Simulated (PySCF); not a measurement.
# One shape, several levels: doublet InH2F+

We compute a comparison of 6 runs (U-r2SCAN/STO-3G, UB2PLYP/STO-3G, UB3LYP/STO-3G, UPBE/STO-3G, UPBE0/STO-3G, USVWN5/STO-3G) of doublet InH2F+. 

Program for the calculation: PySCF 2.14.0.

4 further runs of the same task are left out: 4 set aside as unsound or not needed.

## 1. Starting point

InH2F+ has 4 atoms, charge +1, and is taken as a doublet. SMILES of the parent species: `[F][InH2]`. The shape is that of a PBE0-D4/def2-TZVP optimisation. That shape belongs to the parent species and isn't relaxed for this state.

Bond lengths: F1–In2 1.961 Å, In2–H3 1.702 Å, In2–H4 1.702 Å. Angles: F1–In2–H3 110.4°, F1–In2–H4 110.4°, H3–In2–H4 139.2°.

## 2. A single-point energy at U-r2SCAN/STO-3G (run 1)

job.py reads:

```python
from pyscf import gto, dft

molecule = gto.M(
    atom='F -1.631800 -0.629400 0.188600; In 0.194400 0.052300 -0.026300; H 1.304300 -0.965100 0.767900; H 0.188600 1.481900 -0.950400',
    charge=1,
    max_memory=1860,
    basis='sto-3g',
    verbose=4,
    spin=1,
)

mf = dft.UKS(molecule, xc='r2scan')
mf.grids.level = 5
mf.conv_tol = 1e-10
mf.kernel()
if not mf.converged:
    mf = mf.newton().run(mf.mo_coeff, mf.mo_occ)

e_tot = mf.e_tot
print('E = %.10f Eh' % e_tot)
```

The run is started by

```bash
$ OMP_NUM_THREADS=1 python job.py
```

The log of the run:

```text
PySCF version 2.14.0

[... 56 lines left out ...]
WARN: HOMO -0.608835249537451 >= LUMO -0.608835249537459
[... 50 lines left out ...]
converged SCF energy = -5784.34250996143  <S^2> = 0.75537511  2S+1 = 2.0053679
E = -5784.3425099614 Eh
```

Run time: 12 s. Hardware: 1 thread of Arm Neoverse V2, shared host; peak memory 0.28 GiB.

## 3. A single-point energy at UB2PLYP/STO-3G (run 2)

job.py reads:

```python
from pyscf import gto, dft, mp

mol = gto.Mole()
mol.atom = [
    ('F', (-1.631800, -0.629400, 0.188600)),
    ('In', (0.194400, 0.052300, -0.026300)),
    ('H', (1.304300, -0.965100, 0.767900)),
    ('H', (0.188600, 1.481900, -0.950400)),
]
mol.basis = 'sto-3g'
mol.max_memory = 1860
mol.spin = 1
mol.verbose = 3
mol.charge = 1
mol.build()

myscf = dft.UKS(mol)
myscf.xc = '0.53*HF + 0.47*B88, 0.73*LYP'
myscf.grids.level = 5
myscf.conv_tol = 1e-10
myscf.kernel()
if not myscf.converged:
    myscf = myscf.newton().run(myscf.mo_coeff, myscf.mo_occ)

pt = mp.MP2(myscf, frozen=19).run()
e_final = myscf.e_tot + 0.27 * pt.e_corr
print('PT2 part  %.8f' % (0.27 * pt.e_corr))
print(f'total energy: {e_final:.8f} hartree')
```

The run is started by

```bash
$ OMP_NUM_THREADS=1 python job.py
```

The log of the run:

```text
WARN: HOMO -0.618448032991933 >= LUMO -0.618448032991914

converged SCF energy = -5783.5820696538  <S^2> = 0.75393925  2S+1 = 2.0039354
E(UMP2) = -5783.6370493253  E_corr = -0.0549796714996653
E(SCS-UMP2) = -5783.6411285376  E_corr = -0.0590588838026468
PT2 part  -0.01484451
total energy: -5783.59691417 hartree
```

Wall time 8.1 s (1 thread of Arm Neoverse V2, shared host); peak memory 0.27 GiB.

Runs 3 to 5 aren't shown in full; the table further down has their settings and results.

## 4. The energy at USVWN5/STO-3G (run 6)

run.py reads:

```python
from pyscf import gto, dft

molecule = gto.Mole()
molecule.atom = '''
F       -1.631800      -0.629400       0.188600
In       0.194400       0.052300      -0.026300
H        1.304300      -0.965100       0.767900
H        0.188600       1.481900      -0.950400
'''
molecule.max_memory = 1860
molecule.spin = 1
molecule.verbose = 4
molecule.basis = 'sto-3g'
molecule.charge = 1
molecule.build()

myscf = dft.UKS(molecule)
myscf.xc = 'svwn'
myscf.grids.level = 5
myscf.conv_tol = 1e-10
myscf.kernel()
if not myscf.converged:
    myscf = myscf.newton().run(myscf.mo_coeff, myscf.mo_occ)

e_tot = myscf.e_tot
print('E(%s) = %.9f' % ('SVWN5', e_tot))
```

The run is started by

```bash
$ OMP_NUM_THREADS=1 python run.py
```

The log of the run:

```text
PySCF version 2.14.0

[... 104 lines left out ...]
converged SCF energy = -5777.89383766955  <S^2> = 0.75233831  2S+1 = 2.0023369
E(SVWN5) = -5777.893837670
```

It took 3.9 s on 1 thread of Arm Neoverse V2, shared host; peak memory 0.15 GiB.

## 5. The series

```
run            level  frozen core orbitals   energy (Eh)  HOMO energy (eV)  LUMO energy (eV)   ⟨S²⟩  wall time
  1  U-r2SCAN/STO-3G                     –  -5784.342510            -12.63            -11.41  0.755       12 s
  2   UB2PLYP/STO-3G                    19  -5783.596914            -14.38             -8.40  0.754      8.1 s
  3    UB3LYP/STO-3G                     –  -5784.166373            -13.65            -10.78  0.755      7.5 s
  4      UPBE/STO-3G                     –  -5783.490319            -12.29            -11.43  0.752      7.8 s
  5     UPBE0/STO-3G                     –  -5783.815801            -13.89            -10.50  0.755      7.2 s
  6    USVWN5/STO-3G                     –  -5777.893838            -12.32            -11.55  0.752      3.9 s
```

## 6. What came out

```
                                 quantity           value
                      run 6: total energy  -5777.89384 Eh
run 6: HOMO energy (highest over α and β)       -12.32 eV
 run 6: LUMO energy (lowest over α and β)       -11.55 eV
                              run 6: ⟨S²⟩           0.752
```

**Reading.** Totals of different functionals can't be ranked against each other. In runs 1, 2, 3, 4, 5, 6 the basis is minimal, so the values are rough. In runs 1, 2, 3, 4, 5, 6 relativity is left out where basis or elements ask for it. All runs together took 46 s, the longest 12 s.
